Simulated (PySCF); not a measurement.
**TMS (C4H12Si): NMR shifts in gas and solvents**

Aim: compute the NMR shifts of TMS (C4H12Si) (`C[Si](C)(C)C`), and see what a dielectric continuum does where one was used.

The runs use PySCF 2.14.0, with density-fitted response routines of our own; the level of theory stands in each step. All values are computed, except where a source is named. Atoms count from 0, in the outputs and in this text.

## 1. The molecule as given

17 atoms, charge 0, multiplicity 1; geometry from: GFN2-xTB.

Bonds of the start (Å): C0–Si1 1.91, Si1–C2 1.91, Si1–C3 1.91, Si1–C4 1.91, C0–H5 1.09, C0–H6 1.09, C0–H7 1.09, C2–H8 1.09, C2–H9 1.09, C2–H10 1.09, C3–H11 1.09, C3–H12 1.09, C3–H13 1.09, C4–H14 1.09, C4–H15 1.09, C4–H16 1.09.

## 2. Shielding tensors: HCTH407/pcSseg-1

Job settings and geometry (Å):

```
{"job": {"kind": "nmr", "xc": "HCTH407", "basis": "pcSseg-1", "pop": false}, "charge": 0, "multiplicity": 1}
C     -0.406572    -1.213421    -1.419378
Si    -0.001168    -0.000673    -0.001754
C      0.008130     1.785545    -0.675355
C     -1.319794    -0.154927     1.370252
C      1.716091    -0.415535     0.721562
H     -1.379676    -1.003559    -1.853159
H     -0.418731    -2.241638    -1.070248
H      0.327027    -1.147965    -2.217335
H      0.242457     2.501867     0.106393
H     -0.958122     2.057909    -1.089187
H      0.746490     1.907664    -1.462097
H     -2.312057     0.075313     0.994143
H     -1.350945    -1.160472     1.779082
H     -1.116988     0.525824     2.191677
H      1.746276    -1.426357     1.117085
H      2.493128    -0.336762    -0.032799
H      1.977455     0.259220     1.531210
```

Method: GIAO HCTH407/pcSseg-1 NMR shielding, non-relativistic, gas phase.

On the command line:

```
> OMP_NUM_THREADS=1 python probes_run.py task.json out
```

One launch serves the whole session: the jobs run in the order shown.

What it wrote:

```text
coarse grid: 13408 points
cycle   1  E = -449.0078250394  dE = -5.815e-02  |g| = 8.008e-01  |ddm| = 3.515e+00
cycle   2  E = -448.8175561777  dE =  1.903e-01  |g| = 1.135e+00  |ddm| = 1.782e+00
cycle   3  E = -449.1822696263  dE = -3.647e-01  |g| = 3.457e-02  |ddm| = 1.142e+00
cycle   4  E = -449.1825274931  dE = -2.579e-04  |g| = 2.165e-02  |ddm| = 7.844e-02
cycle   5  E = -449.1826643233  dE = -1.368e-04  |g| = 2.032e-03  |ddm| = 2.894e-02
cycle   6  E = -449.1826646229  dE = -2.995e-07  |g| = 3.427e-04  |ddm| = 2.259e-03
final grid: 121224 points
cycle   7  E = -449.2060151842  dE = -8.798e-05  |g| = 8.395e-03  |ddm| = 3.814e-02
cycle   8  E = -449.2059987528  dE =  1.643e-05  |g| = 1.115e-02  |ddm| = 1.862e-02
cycle   9  E = -449.2060318460  dE = -3.309e-05  |g| = 9.922e-04  |ddm| = 1.063e-02
cycle  10  E = -449.2060319820  dE = -1.361e-07  |g| = 9.013e-05  |ddm| = 6.483e-04
cycle  11  E = -449.2060319831  dE = -1.089e-09  |g| = 5.317e-05  |ddm| = 1.339e-04
cycle  12  E = -449.2060319839  dE = -7.786e-10  |g| = 8.621e-06  |ddm| = 6.000e-05
converged SCF energy = -449.2060319839

GIAO shielding tensors (ppm)
atom      isotropic    diamagn.    paramagn.     s11        s22        s33       span
  0 C      183.662     252.733     -69.071    180.041    180.131    190.812     10.771
  1 Si     343.398     881.573    -538.174    343.091    343.379    343.726      0.635
  2 C      183.626     252.745     -69.118    179.978    180.088    190.812     10.834
  3 C      183.633     252.728     -69.095    180.016    180.053    190.829     10.813
  4 C      183.627     252.733     -69.106    179.967    180.091    190.822     10.855
  5 H       31.667      31.553       0.114     27.673     29.179     38.149     10.476
  6 H       31.665      31.550       0.115     27.668     29.172     38.154     10.486
  7 H       31.669      31.558       0.111     27.677     29.183     38.146     10.469
  8 H       31.672      31.573       0.099     27.680     29.186     38.149     10.468
  9 H       31.670      31.564       0.106     27.682     29.177     38.149     10.468
 10 H       31.672      31.568       0.104     27.682     29.183     38.151     10.469
 11 H       31.672      31.561       0.111     27.679     29.177     38.160     10.480
 12 H       31.668      31.560       0.109     27.677     29.174     38.154     10.477
 13 H       31.669      31.570       0.099     27.682     29.188     38.137     10.455
 14 H       31.670      31.566       0.104     27.683     29.175     38.152     10.469
 15 H       31.671      31.566       0.106     27.679     29.180     38.155     10.476
 16 H       31.673      31.576       0.097     27.684     29.189     38.146     10.462
```

Wall time 15 s (1 thread, shared host).

Shifts follow as δ = σ(reference) − σ, with reference shieldings (ppm) from runs at the same level and on the same kind of geometry: 1H TMS 31.67, 13C TMS 183.6, 29Si TMS 343.4. The references are single molecules in the gas phase. This molecule is itself the reference for 13C, 1H, 29Si, where its shift is zero by definition. Atoms listed in one row are averaged.

```tsv
atoms	environment	σ (ppm)	δ (ppm)
C0, C2, C3, C4	methyl carbon bonded to Si	183.6	0.0
H5, H6, H7, H8, H9 and 7 more	hydrogen on a methyl carbon bonded to Si	31.67	0.00
Si1	silicon bonded to 4 C	343.4	0.0
```

## 3. Shielding tensors: wB97X/pcSseg-1

Settings changed since step 2:

```diff
@@ -1,2 +1,2 @@
-{"job": {"kind": "nmr", "xc": "HCTH407", "basis": "pcSseg-1", "pop": false}, "charge": 0, "multiplicity": 1}
+{"job": {"kind": "nmr", "xc": "wB97X", "basis": "pcSseg-1", "pop": false}, "charge": 0, "multiplicity": 1}
 C     -0.406572    -1.213421    -1.419378
```

Method: GIAO wB97X/pcSseg-1 NMR shielding, non-relativistic, gas phase.

What it wrote:

```text
coarse grid: 13408 points
cycle   1  E = -449.0432502490  dE =  1.805e-01  |g| = 3.286e-01  |ddm| = 3.332e+00
cycle   2  E = -449.0647666022  dE = -2.152e-02  |g| = 1.899e-01  |ddm| = 3.920e-01
cycle   3  E = -449.0733992138  dE = -8.633e-03  |g| = 2.303e-02  |ddm| = 1.424e-01
cycle   4  E = -449.0735982016  dE = -1.990e-04  |g| = 1.991e-03  |ddm| = 4.525e-02
cycle   5  E = -449.0735995992  dE = -1.398e-06  |g| = 8.591e-04  |ddm| = 5.639e-03
final grid: 121224 points
cycle   6  E = -449.1101616926  dE = -1.118e-04  |g| = 3.115e-03  |ddm| = 2.617e-02
cycle   7  E = -449.1101640954  dE = -2.403e-06  |g| = 1.072e-03  |ddm| = 4.300e-03
cycle   8  E = -449.1101643238  dE = -2.284e-07  |g| = 3.852e-04  |ddm| = 1.150e-03
cycle   9  E = -449.1101643693  dE = -4.553e-08  |g| = 9.152e-05  |ddm| = 5.503e-04
cycle  10  E = -449.1101643719  dE = -2.516e-09  |g| = 1.548e-05  |ddm| = 1.352e-04
cycle  11  E = -449.1101643720  dE = -1.505e-10  |g| = 5.526e-06  |ddm| = 5.952e-05
converged SCF energy = -449.1101643720

GIAO shielding tensors (ppm)
atom      isotropic    diamagn.    paramagn.     s11        s22        s33       span
  0 C      189.645     254.715     -65.070    186.901    186.977    195.057      8.156
  1 Si     357.063     880.087    -523.024    356.765    357.037    357.388      0.623
  2 C      189.607     254.727     -65.121    186.832    186.940    195.048      8.215
  3 C      189.609     254.710     -65.102    186.854    186.909    195.063      8.209
  4 C      189.606     254.719     -65.113    186.821    186.937    195.060      8.239
  5 H       31.808      31.763       0.045     27.487     29.169     38.767     11.279
  6 H       31.805      31.758       0.047     27.481     29.161     38.772     11.291
  7 H       31.809      31.767       0.042     27.491     29.173     38.764     11.273
  8 H       31.812      31.783       0.029     27.494     29.176     38.765     11.271
  9 H       31.810      31.773       0.037     27.496     29.167     38.768     11.272
 10 H       31.812      31.778       0.034     27.495     29.172     38.768     11.273
 11 H       31.813      31.772       0.041     27.493     29.167     38.778     11.284
 12 H       31.808      31.767       0.040     27.489     29.163     38.770     11.281
 13 H       31.810      31.781       0.029     27.496     29.178     38.754     11.258
 14 H       31.810      31.776       0.034     27.496     29.165     38.769     11.273
 15 H       31.812      31.776       0.036     27.493     29.170     38.774     11.281
 16 H       31.813      31.787       0.026     27.498     29.180     38.763     11.264
```

It took 14 s on 1 thread, shared host.

In short: δ C0 0.0, Si1 0.0, H5 0.00 ppm (means over like atoms).

## 4. NMR shieldings: X3LYP/pcSseg-1

Settings changed since step 3:

```diff
@@ -1,2 +1,2 @@
-{"job": {"kind": "nmr", "xc": "wB97X", "basis": "pcSseg-1", "pop": false}, "charge": 0, "multiplicity": 1}
+{"job": {"kind": "nmr", "xc": "X3LYP", "basis": "pcSseg-1", "pop": false}, "charge": 0, "multiplicity": 1}
 C     -0.406572    -1.213421    -1.419378
```

With the program's defaults for keys left out, this is: GIAO X3LYP/pcSseg-1 NMR shielding, non-relativistic, gas phase.

What it wrote:

```text
coarse grid: 13408 points
cycle   1  E = -448.9037771286  dE =  1.359e-02  |g| = 6.516e-01  |ddm| = 3.440e+00
cycle   2  E = -448.8664985754  dE =  3.728e-02  |g| = 7.451e-01  |ddm| = 1.112e+00
cycle   3  E = -449.0126270260  dE = -1.461e-01  |g| = 1.519e-02  |ddm| = 6.278e-01
cycle   4  E = -449.0126703788  dE = -4.335e-05  |g| = 1.105e-02  |ddm| = 3.696e-02
cycle   5  E = -449.0127042287  dE = -3.385e-05  |g| = 3.621e-04  |ddm| = 1.403e-02
cycle   6  E = -449.0127042569  dE = -2.816e-08  |g| = 8.880e-05  |ddm| = 6.052e-04
final grid: 121224 points
cycle   7  E = -449.0489101253  dE = -2.525e-05  |g| = 6.931e-03  |ddm| = 1.748e-02
cycle   8  E = -449.0489055736  dE =  4.552e-06  |g| = 8.099e-03  |ddm| = 1.237e-02
cycle   9  E = -449.0489224121  dE = -1.684e-05  |g| = 2.006e-04  |ddm| = 6.572e-03
cycle  10  E = -449.0489224159  dE = -3.819e-09  |g| = 5.378e-05  |ddm| = 1.796e-04
cycle  11  E = -449.0489224164  dE = -4.671e-10  |g| = 1.764e-05  |ddm| = 8.002e-05
converged SCF energy = -449.0489224164

GIAO shielding tensors (ppm)
atom      isotropic    diamagn.    paramagn.     s11        s22        s33       span
  0 C      182.195     252.957     -70.762    178.819    178.910    188.856     10.038
  1 Si     335.284     880.459    -545.175    334.970    335.264    335.618      0.649
  2 C      182.158     252.970     -70.813    178.754    178.868    188.852     10.098
  3 C      182.161     252.955     -70.794    178.785    178.832    188.867     10.082
  4 C      182.159     252.961     -70.803    178.742    178.869    188.864     10.122
  5 H       31.808      31.658       0.150     27.746     29.308     38.369     10.623
  6 H       31.805      31.654       0.151     27.741     29.301     38.374     10.633
  7 H       31.809      31.663       0.146     27.750     29.312     38.366     10.615
  8 H       31.812      31.678       0.134     27.753     29.315     38.368     10.615
  9 H       31.810      31.669       0.142     27.755     29.306     38.370     10.615
 10 H       31.813      31.673       0.139     27.755     29.312     38.371     10.616
 11 H       31.813      31.667       0.146     27.752     29.306     38.380     10.627
 12 H       31.808      31.664       0.144     27.749     29.303     38.373     10.624
 13 H       31.809      31.675       0.134     27.755     29.317     38.357     10.602
 14 H       31.810      31.671       0.139     27.755     29.304     38.372     10.616
 15 H       31.812      31.671       0.141     27.752     29.309     38.375     10.623
 16 H       31.814      31.681       0.133     27.757     29.318     38.366     10.609
```

It took 10 s on 1 thread, shared host.

This run: δ C0 0.0, Si1 0.0, H5 0.00 ppm (means over like atoms).

## 5. Shielding tensors: PW91/pcSseg-1

Settings changed since step 4:

```diff
@@ -1,2 +1,2 @@
-{"job": {"kind": "nmr", "xc": "X3LYP", "basis": "pcSseg-1", "pop": false}, "charge": 0, "multiplicity": 1}
+{"job": {"kind": "nmr", "xc": "PW91", "basis": "pcSseg-1", "pop": false}, "charge": 0, "multiplicity": 1}
 C     -0.406572    -1.213421    -1.419378
```

Method: GIAO PW91/pcSseg-1 NMR shielding, non-relativistic, gas phase.

What it wrote:

```text
coarse grid: 13408 points
cycle   1  E = -448.8230736602  dE = -1.682e-02  |g| = 8.516e-01  |ddm| = 3.518e+00
cycle   2  E = -448.5752434601  dE =  2.478e-01  |g| = 1.250e+00  |ddm| = 1.922e+00
cycle   3  E = -449.0128134065  dE = -4.376e-01  |g| = 3.561e-02  |ddm| = 1.274e+00
cycle   4  E = -449.0130468000  dE = -2.334e-04  |g| = 2.449e-02  |ddm| = 7.890e-02
cycle   5  E = -449.0132216618  dE = -1.749e-04  |g| = 1.160e-03  |ddm| = 3.200e-02
cycle   6  E = -449.0132217477  dE = -8.595e-08  |g| = 3.300e-04  |ddm| = 1.009e-03
final grid: 121224 points
cycle   7  E = -449.0544179946  dE = -2.969e-05  |g| = 1.164e-02  |ddm| = 2.731e-02
cycle   8  E = -449.0543722923  dE =  4.570e-05  |g| = 1.761e-02  |ddm| = 2.424e-02
cycle   9  E = -449.0544526353  dE = -8.034e-05  |g| = 3.377e-04  |ddm| = 1.494e-02
cycle  10  E = -449.0544526477  dE = -1.239e-08  |g| = 7.198e-05  |ddm| = 2.870e-04
cycle  11  E = -449.0544526487  dE = -9.848e-10  |g| = 3.562e-05  |ddm| = 1.237e-04
cycle  12  E = -449.0544526490  dE = -3.347e-10  |g| = 8.544e-06  |ddm| = 4.039e-05
converged SCF energy = -449.0544526490

GIAO shielding tensors (ppm)
atom      isotropic    diamagn.    paramagn.     s11        s22        s33       span
  0 C      181.499     253.056     -71.557    177.882    177.973    188.642     10.761
  1 Si     327.867     881.820    -553.952    327.543    327.851    328.207      0.664
  2 C      181.462     253.067     -71.605    177.816    177.933    188.637     10.821
  3 C      181.469     253.052     -71.584    177.852    177.900    188.654     10.803
  4 C      181.465     253.058     -71.593    177.807    177.938    188.651     10.844
  5 H       31.650      31.508       0.142     27.628     29.168     38.154     10.526
  6 H       31.647      31.505       0.143     27.623     29.160     38.159     10.536
  7 H       31.652      31.513       0.139     27.633     29.172     38.151     10.518
  8 H       31.654      31.527       0.127     27.635     29.174     38.154     10.518
  9 H       31.652      31.518       0.134     27.637     29.166     38.154     10.517
 10 H       31.655      31.523       0.132     27.637     29.171     38.156     10.519
 11 H       31.655      31.517       0.138     27.634     29.165     38.165     10.531
 12 H       31.651      31.514       0.136     27.631     29.162     38.159     10.528
 13 H       31.652      31.524       0.127     27.637     29.176     38.142     10.505
 14 H       31.653      31.521       0.132     27.637     29.164     38.156     10.519
 15 H       31.654      31.521       0.133     27.634     29.168     38.160     10.526
 16 H       31.656      31.530       0.126     27.639     29.178     38.151     10.512
```

Wall time 15 s (1 thread, shared host).

This run: δ C0 0.0, Si1 0.0, H5 0.00 ppm (means over like atoms).

(Continued in part 2 of 2.)
